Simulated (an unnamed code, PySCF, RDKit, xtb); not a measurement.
# C3H7AlF2O: ranking a sample of isomers, part 2 of 3

A sample of isomers of C3H7AlF2O is drawn. Aim: find which of them has the lowest free energy at 298.15 K, then its properties. The sample is small against all isomers, and the most stable one of this formula need not be in it. One structure proposed beforehand is put among the starts (marked given), to see whether the search confirms or beats it.

xtb, the unnamed code and PySCF; isolated molecules.

### Step 7. After refinement

| label | spin | r2SCAN-D4/def2-SVP (kcal/mol) | PBE0-D4/def2-SVP, relaxed (kcal/mol) | time | note |
| --- | --- | --- | --- | --- | --- |
| c420a | singlet | 0.1 | 0.0 | 32 s |  |
| c420b | singlet | 0.0 | 0.0 | 29 s | same minimum as c420a |
| c489b | singlet | 3.9 | 1.9 | 40 s |  |
| c489a | singlet | 5.2 | 4.3 | 43 s |  |

c420a: Bond lengths: C1–C2 1.519 Å, C2–C3 1.520 Å, Al4–F5 1.655 Å, Al4–F6 1.648 Å, C2–O7 1.411 Å, Al4–O7 1.680 Å, C1–H8 1.100 Å, C1–H9 1.100 Å, C1–H10 1.103 Å, C2–H11 1.105 Å, C3–H12 1.100 Å, C3–H13 1.101 Å, C3–H14 1.103 Å. Some angles: C1–C2–C3 112.5°, C1–C2–O7 110.2°, C3–C2–O7 110.2°, F5–Al4–F6 118.3°, F5–Al4–O7 121.9°, F6–Al4–O7 119.8°, C2–O7–Al4 132.3°, C1–C2–H11 108.6°, C3–C2–H11 108.6°, O7–C2–H11 106.4°.

c420b: Bond lengths: C1–C2 1.519 Å, C2–C3 1.519 Å, Al4–F5 1.648 Å, Al4–F6 1.655 Å, C2–O7 1.411 Å, Al4–O7 1.680 Å, C1–H8 1.100 Å, C1–H9 1.100 Å, C1–H10 1.103 Å, C2–H11 1.105 Å, C3–H12 1.103 Å, C3–H13 1.100 Å, C3–H14 1.100 Å. Some angles: C1–C2–C3 112.5°, C1–C2–O7 110.2°, C3–C2–O7 110.2°, F5–Al4–F6 118.3°, F5–Al4–O7 119.8°, F6–Al4–O7 121.9°, C2–O7–Al4 132.4°, C1–C2–H11 108.6°, C3–C2–H11 108.6°, O7–C2–H11 106.4°.

c489b: Bond lengths: C1–C2 1.525 Å, C2–C3 1.527 Å, Al4–F5 1.657 Å, Al4–F6 1.658 Å, C3–O7 1.397 Å, Al4–O7 1.698 Å, C1–H8 1.115 Å, C1–H9 1.106 Å, C1–H10 1.100 Å, C2–H11 1.102 Å, C2–H12 1.102 Å, C3–H13 1.109 Å, C3–H14 1.103 Å. Some angles: C1–C2–C3 111.6°, C2–C3–O7 111.1°, F5–Al4–F6 116.7°, F5–Al4–O7 120.2°, F6–Al4–O7 121.7°, C3–O7–Al4 123.9°, C1–C2–H11 109.8°, C1–C2–H12 109.1°, C3–C2–H11 109.4°, C3–C2–H12 109.9°.

c489a: Bond lengths: C1–C2 1.519 Å, C2–C3 1.519 Å, Al4–F5 1.653 Å, Al4–F6 1.648 Å, C3–O7 1.398 Å, Al4–O7 1.675 Å, C1–H8 1.100 Å, C1–H9 1.102 Å, C1–H10 1.102 Å, C2–H11 1.105 Å, C2–H12 1.105 Å, C3–H13 1.105 Å, C3–H14 1.107 Å. Some angles: C1–C2–C3 113.2°, C2–C3–O7 112.6°, F5–Al4–F6 118.0°, F5–Al4–O7 122.7°, F6–Al4–O7 119.3°, C3–O7–Al4 136.9°, C1–C2–H11 110.2°, C1–C2–H12 110.1°, C3–C2–H11 108.1°, C3–C2–H12 108.5°.

### Step 8. Are they minima? Harmonic frequencies

The lowest few go on as finalists. In this search the thermal terms come from GFN2-xTB at its own nearest minimum. The first, c420a:

Input file start.xyz:

```xyz
14
c420a
C     -0.452229    -1.307401     0.679137
C      0.648003    -0.302680     0.381230
C      1.046845    -0.295705    -1.084982
Al    -1.003723     1.992229     0.293532
F     -2.079119     1.536482    -0.878527
F     -1.185423     3.476381     0.986385
O      0.251423     0.989816     0.785530
H     -0.138172    -2.333545     0.435247
H     -0.722018    -1.275392     1.745433
H     -1.350986    -1.076157     0.082331
H      1.535309    -0.560204     0.987583
H      1.835265     0.450656    -1.264079
H      1.425417    -1.278287    -1.404915
H      0.176408    -0.045391    -1.715202
```

Run with:

```console
$ xtb start.xyz --gfn 2 --ohess tight
```

Standard output, shortened:

```text
[...]
         ::                     SUMMARY                     ::
         :::::::::::::::::::::::::::::::::::::::::::::::::::::
         :: total energy             -24.821128958568 Eh    ::
         :: gradient norm              0.000250781625 Eh/a0 ::
         :: HOMO-LUMO gap              4.070419384410 eV    ::
         ::.................................................::
         :: SCC energy               -25.020886605971 Eh    ::
         :: -> isotropic ES            0.090156687497 Eh    ::
         :: -> anisotropic ES          0.004103796769 Eh    ::
         :: -> anisotropic XC          0.001401728415 Eh    ::
         :: -> dispersion             -0.007993354155 Eh    ::
         :: repulsion energy           0.199757647403 Eh    ::
         :: add. restraining           0.000000000000 Eh    ::
         :: total charge              -0.000000000000 e     ::
         :::::::::::::::::::::::::::::::::::::::::::::::::::::
[...]
          | TOTAL ENERGY              -24.821128958568 Eh   |
          | TOTAL ENTHALPY            -24.709373576479 Eh   |
          | TOTAL FREE ENERGY         -24.755350552595 Eh   |
          | GRADIENT NORM               0.000250813339 Eh/α |
[...]
```

### Step 9. Thermal terms of the finalists

As xtb prints them, at 298.15 K, with its own treatment of low modes:

| label | SMILES | spin | lowest mode (cm⁻¹) | zero-point (kcal/mol) | G − E (kcal/mol) |
| --- | --- | --- | --- | --- | --- |
| c420a | CC(C)[O][Al]([F])[F] | singlet | 8 | 63.6 | 41.3 |
| c489b | CCC[O][Al]([F])[F] | singlet | 31 | 63.7 | 41.9 |
| c489a | CCC[O][Al]([F])[F] | singlet | 33 | 64.0 | 42.0 |

### Step 10. Last filter: a higher level

Single points at CCSD(T)/def2-SVP + MP2/def2-TZVPP - MP2/def2-SVP on the refined geometries decide the order.

c420a, CCSD(T)/def2-SVP:

Input file input.yaml:

```yaml
crystal:
  periodic: [false, false, false]
  atoms:
    - {symbol: C, position_ang: [-0.452229, -1.307401, 0.679137]}
    - {symbol: C, position_ang: [0.648003, -0.302680, 0.381230]}
    - {symbol: C, position_ang: [1.046845, -0.295705, -1.084982]}
    - {symbol: Al, position_ang: [-1.003723, 1.992229, 0.293532]}
    - {symbol: F, position_ang: [-2.079119, 1.536482, -0.878527]}
    - {symbol: F, position_ang: [-1.185423, 3.476381, 0.986385]}
    - {symbol: O, position_ang: [0.251423, 0.989816, 0.785530]}
    - {symbol: H, position_ang: [-0.138172, -2.333545, 0.435247]}
    - {symbol: H, position_ang: [-0.722018, -1.275392, 1.745433]}
    - {symbol: H, position_ang: [-1.350986, -1.076157, 0.082331]}
    - {symbol: H, position_ang: [1.535309, -0.560204, 0.987583]}
    - {symbol: H, position_ang: [1.835265, 0.450656, -1.264079]}
    - {symbol: H, position_ang: [1.425417, -1.278287, -1.404915]}
    - {symbol: H, position_ang: [0.176408, -0.045391, -1.715202]}
basis:
  gaussian: {orbitals: def2-SVP}
correlation: {method: ccsd_t, frozen_orbitals: {F: 1, C: 1, O: 1, H: 0, Al: 5}}
```

Run with:

```console
$ dft run input.yaml --threads 2 --pin off --max-ram 6090MiB --events-out events.jsonl --progress --plain --runs-dir runs
```

Standard output, shortened:

```text
Warning: RAYON_NUM_THREADS=2 ignored (pool sized by the plan → 2); use --threads N
Functional definition: HF
  name "HF"
[...]
1344 factors; integrals over basis functions are off by at most 1.1e-3 eV
[...]
mean field -17229.35105824 eV, -633.1669729167 hartree, gradient 1.5e-6 eV, S^2 0.000000; 0 other end points of the search recorded, 0 dependent functions left out
11 core orbitals not correlated: weight in the atoms' cores, before any rotation towards them, 1.000 or more for the frozen orbitals, at most 0.000 for the correlated occupied ones
reference -17229.35105824 eV, -633.1669729167 hartree; 21, 21 occupied and 105, 105 virtual orbitals, 1344 factors
second order -28.41810842 eV of doubles, -0.00000000 eV of singles
cycle   1  -28.93773457 eV  change   -5.2e-1 eV  update   1.2e-1
[...]
cycle   9  -29.73102411 eV  change   -1.9e-5 eV  update   2.0e-5
perturbative correction -0.66261261 eV, -0.0243505643 hartree
Total energy: -17259.74469496 eV, -634.2839184645 hartree
```

Wall time 14 s (2 threads of AMD EPYC 9R45 (Zen 5), shared host); peak memory 1.1 GiB.

### Step 11. c420a at MP2/def2-TZVPP

input.yaml: that of step 10 with these lines changed.

```diff
@@ -18,3 +18,6 @@
 basis:
-  gaussian: {orbitals: def2-SVP}
-correlation: {method: ccsd_t, frozen_orbitals: {F: 1, C: 1, O: 1, H: 0, Al: 5}}
+  gaussian:
+    orbitals: def2-TZVPP
+correlation:
+  method: mp2
+  frozen_orbitals: {F: 1, C: 1, O: 1, H: 0, Al: 5}
```

Run with:

```console
$ dft run input.yaml --threads 2 --pin off --max-ram 6090MiB --events-out events.jsonl --progress --plain --runs-dir runs
```

Standard output, shortened:

```text
Warning: RAYON_NUM_THREADS=2 ignored (pool sized by the plan → 2); use --threads N
[... 2 set-up lines as earlier in the session ...]
[...]
1977 factors; integrals over basis functions are off by at most 9.7e-4 eV
[...]
mean field -17244.76375161 eV, -633.7333789511 hartree, gradient 9.9e-7 eV, S^2 0.000000; 0 other end points of the search recorded, 0 dependent functions left out
11 core orbitals not correlated: weight in the atoms' cores, before any rotation towards them, 1.000 or more for the frozen orbitals, at most 0.000 for the correlated occupied ones
reference -17244.76375161 eV, -633.7333789511 hartree; 21, 21 occupied and 294, 294 virtual orbitals, 1977 factors
second order -36.32700038 eV of doubles, -0.00000000 eV of singles
Total energy: -17281.09075199 eV, -635.0683715917 hartree
```

It took 5.1 s on 2 threads of AMD EPYC 9R45 (Zen 5), shared host; peak memory 1.1 GiB.

### Step 12. c489b at CCSD(T)/def2-SVP

Input file input.yaml:

```yaml
crystal:
  periodic: [false, false, false]
  atoms:
    - symbol: C
      position_ang: [0.008996, 0.111929, -0.608848]
    - symbol: C
      position_ang: [-0.736005, -0.298953, -1.874455]
    - symbol: C
      position_ang: [-2.069572, 0.433726, -2.004406]
    - symbol: Al
      position_ang: [-2.112292, 0.798663, 0.705222]
    - symbol: F
      position_ang: [-2.218609, -0.263075, 1.973183]
    - symbol: F
      position_ang: [-1.649548, 2.348988, 1.069849]
    - symbol: O
      position_ang: [-2.781490, 0.398644, -0.803119]
    - symbol: H
      position_ang: [-0.392311, -0.389363, 0.302576]
    - symbol: H
      position_ang: [0.041177, 1.208282, -0.468623]
    - symbol: H
      position_ang: [1.056565, -0.223069, -0.605019]
    - symbol: H
      position_ang: [-0.114517, -0.088035, -2.759444]
    - symbol: H
      position_ang: [-0.905810, -1.387757, -1.855188]
    - symbol: H
      position_ang: [-1.878448, 1.481210, -2.315608]
    - symbol: H
      position_ang: [-2.676710, -0.026150, -2.802630]
basis:
  gaussian: {orbitals: def2-SVP}
total_charge: 0
correlation: {method: ccsd_t, frozen_orbitals: {F: 1, C: 1, O: 1, H: 0, Al: 5}}
```

Run with:

```console
$ dft run input.yaml --threads 2 --pin off --max-ram 6090MiB --events-out events.jsonl --progress --plain --runs-dir runs
```

Standard output, shortened:

```text
Warning: RAYON_NUM_THREADS=2 ignored (pool sized by the plan → 2); use --threads N
[... 2 set-up lines as earlier in the session ...]
[...]
1342 factors; integrals over basis functions are off by at most 1.1e-3 eV
[...]
mean field -17229.10068673 eV, -633.1577719333 hartree, gradient 1.6e-6 eV, S^2 0.000000; 0 other end points of the search recorded, 0 dependent functions left out
11 core orbitals not correlated: weight in the atoms' cores, before any rotation towards them, 1.000 or more for the frozen orbitals, at most 0.000 for the correlated occupied ones
reference -17229.10068673 eV, -633.1577719333 hartree; 21, 21 occupied and 105, 105 virtual orbitals, 1342 factors
second order -28.47172365 eV of doubles, -0.00000000 eV of singles
cycle   1  -28.99707901 eV  change   -5.3e-1 eV  update   1.2e-1
[...]
cycle   9  -29.78441121 eV  change   -5.1e-6 eV  update   1.6e-5
perturbative correction -0.67025361 eV, -0.0246313659 hartree
Total energy: -17259.55535155 eV, -634.2769602227 hartree
```

Run time: 14 s. Hardware: 2 threads of AMD EPYC 9R45 (Zen 5), shared host; peak memory 1.1 GiB.

### Step 13. Free energies and the winner

Energies in kcal/mol from c420a; G adds the thermal terms to the CCSD(T)/def2-SVP + MP2/def2-TZVPP - MP2/def2-SVP energy. The columns left of the relaxed level are at the tight-binding geometries.

| label | SMILES | spin | GFN2-xTB | HF/STO-3G | r2SCAN-D4/def2-SVP | PBE0-D4/def2-SVP | HF/def2-SVP | MP2/def2-SVP | CCSD(T)/def2-SVP + MP2/def2-TZVPP - MP2/def2-SVP | G | share at equilibrium | T1 |
| --- | --- | --- | --- | --- | --- | --- | --- | --- | --- | --- | --- | --- |
| c420a | CC(C)[O][Al]([F])[F] | singlet | 0.0 | 0.0 | 0.0 | 0.0 | 0.0 | 0.0 | 0.0 | 0.0 | 100.0 % | 0.012 |
| c489a | CCC[O][Al]([F])[F] | singlet | 5.4 | 7.4 | 5.1 | 4.3 | 2.8 | 4.6 | 4.3 | 5.0 | < 0.1 % | 0.012 |
| c489b | CCC[O][Al]([F])[F] | singlet | 4.2 | 3.4 | 3.8 | 1.9 | 5.8 | 4.5 | 5.0 | 5.6 | < 0.1 % | 0.012 |

Lowest found: c420a, `CC(C)[O][Al]([F])[F]`, a singlet. Bond lengths: C1–C2 1.519 Å, C2–C3 1.520 Å, Al4–F5 1.655 Å, Al4–F6 1.648 Å, C2–O7 1.411 Å, Al4–O7 1.680 Å, C1–H8 1.100 Å, C1–H9 1.100 Å, C1–H10 1.103 Å, C2–H11 1.105 Å, C3–H12 1.100 Å, C3–H13 1.101 Å, C3–H14 1.103 Å. Some angles: C1–C2–C3 112.5°, C1–C2–O7 110.2°, C3–C2–O7 110.2°, F5–Al4–F6 118.3°, F5–Al4–O7 121.9°, F6–Al4–O7 119.8°, C2–O7–Al4 132.3°, C1–C2–H11 108.6°, C3–C2–H11 108.6°, O7–C2–H11 106.4°.

```xyz
14

C    -0.4522   -1.3074    0.6791
C     0.6480   -0.3027    0.3812
C     1.0468   -0.2957   -1.0850
Al   -1.0037    1.9922    0.2935
F    -2.0791    1.5365   -0.8785
F    -1.1854    3.4764    0.9864
O     0.2514    0.9898    0.7855
H    -0.1382   -2.3335    0.4352
H    -0.7220   -1.2754    1.7454
H    -1.3510   -1.0762    0.0823
H     1.5353   -0.5602    0.9876
H     1.8353    0.4507   -1.2641
H     1.4254   -1.2783   -1.4049
H     0.1764   -0.0454   -1.7152
```

### Step 14. Density, orbitals and dipole (PBE0/def2-SVPD)

Input file input.yaml:

```yaml
crystal:
  periodic: [false, false, false]
  atoms:
    - {symbol: C, position_ang: [-0.452229, -1.307401, 0.679137]}
    - {symbol: C, position_ang: [0.648003, -0.302680, 0.381230]}
    - {symbol: C, position_ang: [1.046845, -0.295705, -1.084982]}
    - {symbol: Al, position_ang: [-1.003723, 1.992229, 0.293532]}
    - {symbol: F, position_ang: [-2.079119, 1.536482, -0.878527]}
    - {symbol: F, position_ang: [-1.185423, 3.476381, 0.986385]}
    - {symbol: O, position_ang: [0.251423, 0.989816, 0.785530]}
    - {symbol: H, position_ang: [-0.138172, -2.333545, 0.435247]}
    - {symbol: H, position_ang: [-0.722018, -1.275392, 1.745433]}
    - {symbol: H, position_ang: [-1.350986, -1.076157, 0.082331]}
    - {symbol: H, position_ang: [1.535309, -0.560204, 0.987583]}
    - {symbol: H, position_ang: [1.835265, 0.450656, -1.264079]}
    - {symbol: H, position_ang: [1.425417, -1.278287, -1.404915]}
    - {symbol: H, position_ang: [0.176408, -0.045391, -1.715202]}
basis:
  gaussian:
    orbitals: def2-SVPD
hamiltonian:
  xc: {name: PBE0}
output:
  forces: true
  orbitals: {seedname: orbitals}
```

Run with:

```console
$ dft run input.yaml --threads 2 --pin off --max-ram 6090MiB --events-out events.jsonl --progress --plain --runs-dir runs
```

Standard output, shortened:

```text
Warning: RAYON_NUM_THREADS=2 ignored (pool sized by the plan → 2); use --threads N
[... 2 set-up lines as earlier in the session ...]
[...]
1755 factors; their error is unknown
[...]
mean field -17284.76102403 eV, -635.2032516012 hartree, gradient 6.6e-5 eV, S^2 0.000000; 0 other end points of the search recorded, 0 dependent functions left out
[...]
reference -17284.76106615 eV, -635.2032531492 hartree; 32, 32 occupied and 177, 177 virtual orbitals, 1755 factors
[...]
Atom 9 at    -1.350986    -1.076157     0.082331 Å, force     0.044224    -0.040295     0.017811 eV/Å
Atom 10 at     1.535309    -0.560204     0.987583 Å, force    -0.053172     0.045096    -0.019633 eV/Å
Atom 11 at     1.835265     0.450656    -1.264079 Å, force    -0.030326    -0.043504     0.015002 eV/Å
Atom 12 at     1.425417    -1.278287    -1.404915 Å, force    -0.024921     0.035760     0.034587 eV/Å
Atom 13 at     0.176408    -0.045391    -1.715202 Å, force     0.047732    -0.038279     0.015176 eV/Å
Dipole moment:     0.236177    -0.450062    -0.057107 e Å
```

It took 3.9 s on 2 threads of AMD EPYC 9R45 (Zen 5), shared host; peak memory 0.7 GiB.

### Step 15. Electronic excitations (TD-PBE0/def2-SVPD)

An in-house driver calls PySCF's response routines at TD-PBE0/def2-SVPD; it has no typed input.

Standard output:

```text
coarse grid: 12480 points
cycle   1  E = -634.9253760268  dE =  4.203e-01  |g| = 9.926e-01  |ddm| = 5.168e+00
cycle   2  E = -634.6489261603  dE =  2.764e-01  |g| = 1.600e+00  |ddm| = 2.709e+00
cycle   3  E = -635.1065049537  dE = -4.576e-01  |g| = 1.264e-01  |ddm| = 1.653e+00
cycle   4  E = -635.1093018540  dE = -2.797e-03  |g| = 5.611e-02  |ddm| = 2.002e-01
cycle   5  E = -635.1098471526  dE = -5.453e-04  |g| = 1.618e-02  |ddm| = 6.630e-02
cycle   6  E = -635.1098953104  dE = -4.816e-05  |g| = 2.505e-03  |ddm| = 1.802e-02
cycle   7  E = -635.1098966615  dE = -1.351e-06  |g| = 2.498e-04  |ddm| = 3.972e-03
final grid: 117536 points
cycle   8  E = -635.2033126271  dE = -3.742e-05  |g| = 9.931e-03  |ddm| = 9.926e-02
cycle   9  E = -635.2032900697  dE =  2.256e-05  |g| = 1.475e-02  |ddm| = 2.548e-02
cycle  10  E = -635.2033330716  dE = -4.300e-05  |g| = 1.480e-03  |ddm| = 1.501e-02
cycle  11  E = -635.2033335531  dE = -4.815e-07  |g| = 2.330e-04  |ddm| = 1.781e-03
cycle  12  E = -635.2033335633  dE = -1.018e-08  |g| = 9.215e-05  |ddm| = 3.848e-04
cycle  13  E = -635.2033335647  dE = -1.370e-09  |g| = 2.865e-05  |ddm| = 1.203e-04
cycle  14  E = -635.2033335648  dE = -1.517e-10  |g| = 5.492e-06  |ddm| = 4.406e-05
converged SCF energy = -635.2033335648

Static polarisability (au): isotropic 60.983, principal 55.864 59.550 67.537

Singlet excitations
state   eV       nm        f      main configurations
  1   6.2465    198.5   0.02552   H->L 0.98
  2   6.4090    193.5   0.02389   H-1->L 0.97
  3   7.5701    163.8   0.00090   H-1->L+1 0.98
  4   7.7648    159.7   0.06105   H->L+1 0.95
  5   8.2579    150.1   0.00524   H-2->L 0.76, H->L+2 0.21
  6   8.3268    148.9   0.00045   H-1->L+2 0.55, H-3->L 0.40
  7   8.3289    148.9   0.01163   H->L+2 0.75, H-2->L 0.21
  8   8.4039    147.5   0.09467   H-3->L 0.56, H-1->L+2 0.40

Triplet excitations (Tamm-Dancoff, eV): 5.9615 6.1460 7.0728
```

The roots found:

| excited state | energy (eV) | strength |
| --- | --- | --- |
| 1 | 6.247 | 0.0255 |
| 2 | 6.409 | 0.0239 |
| 3 | 7.570 | 0.0009 |
| 4 | 7.765 | 0.0611 |
| 5 | 8.258 | 0.0052 |
| 6 | 8.327 | 0.0004 |
| 7 | 8.329 | 0.0116 |
| 8 | 8.404 | 0.0947 |

[end of part 2 of 3]
